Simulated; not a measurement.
# GaAsH2: the cost of one run

Computed with an electronic-structure code (DFT PBE+D3(BJ), scalar-relativistic, plane waves, PAW, unless a step's input says otherwise).

### Step 1. Starting point

Symmetry: P3m1, No. 156, trigonal system. The conventional cell has a = 3.936 Å, b = 3.936 Å, c = 20.833 Å, α = 90.00°, β = 90.00°, γ = 120.00°. Ga (site symmetry 3m) is surrounded by 1 H at 1.53 Å and 3 As at 2.41 Å. As (site symmetry 3m) has 1 H at 1.50 Å and 3 Ga at 2.41 Å in its first shell of neighbours. H (site symmetry 3m) is surrounded by 1 Ga at 1.53 Å. H (site symmetry 3m) is surrounded by 1 As at 1.50 Å.

Coordinates:

```
Ga As H
1.0
     3.93553    0.00000    0.00000
    -1.96776    3.40827    0.00000
     0.00000    0.00000   20.83333
Ga As H
1 1 2
Direct
  0.33333 0.66667 0.51856
  0.66667 0.33333 0.48000
  0.33333 0.66667 0.59200
  0.66667 0.33333 0.40800
```

Free-standing sheet.

### Step 2. Relaxing the sheet and its cell in the plane

input.yaml

```yaml
crystal:
  lattice:
    - [3.93553, 0.0, 0.0]
    - [-1.967765, 3.40826896, 0.0]
    - [0.0, 0.0, 20.8333333527]
  atoms:
    - { symbol: Ga, position: [0.33333333, 0.66666667, 0.5185599961] }
    - { symbol: As, position: [0.66666667, 0.33333333, 0.4799999995] }
    - { symbol: H, position: [0.33333333, 0.66666667, 0.5920000004] }
    - { symbol: H, position: [0.66666667, 0.33333333, 0.4079999996] }
basis:
  ecutwfc: 600.0
  fft_grid_basis: typed
kpoints:
  mp_grid: { grid: [12, 12, 1] }
hamiltonian:
  xc: pbe
  dispersion: d3bj
  pseudopotentials: { kind: paw }
scf:
  occupations: { method: gaussian, width: 0.05 }
output:
  forces: true
  eigenvalues: true
  stress: true
efield:
  axis: 3
  dipole_correction: true
  ramp_width: 0.04
relax:
  adjacent_minimum: "off"
  f_tol: 0.02
  max_steps: 60
  cell: { fix: [c, alpha, beta], stress_tol: 0.05 }
```

Command:

```sh
dft run input.yaml --threads 4 --pin off --max-ram 8847MiB --backend cpu --events-out ev --progress --plain --runs-dir out
```

What time and memory should one allow on 4 threads of Arm Neoverse V1, shared host?

About 33 s, with a peak of 0.83 GiB.
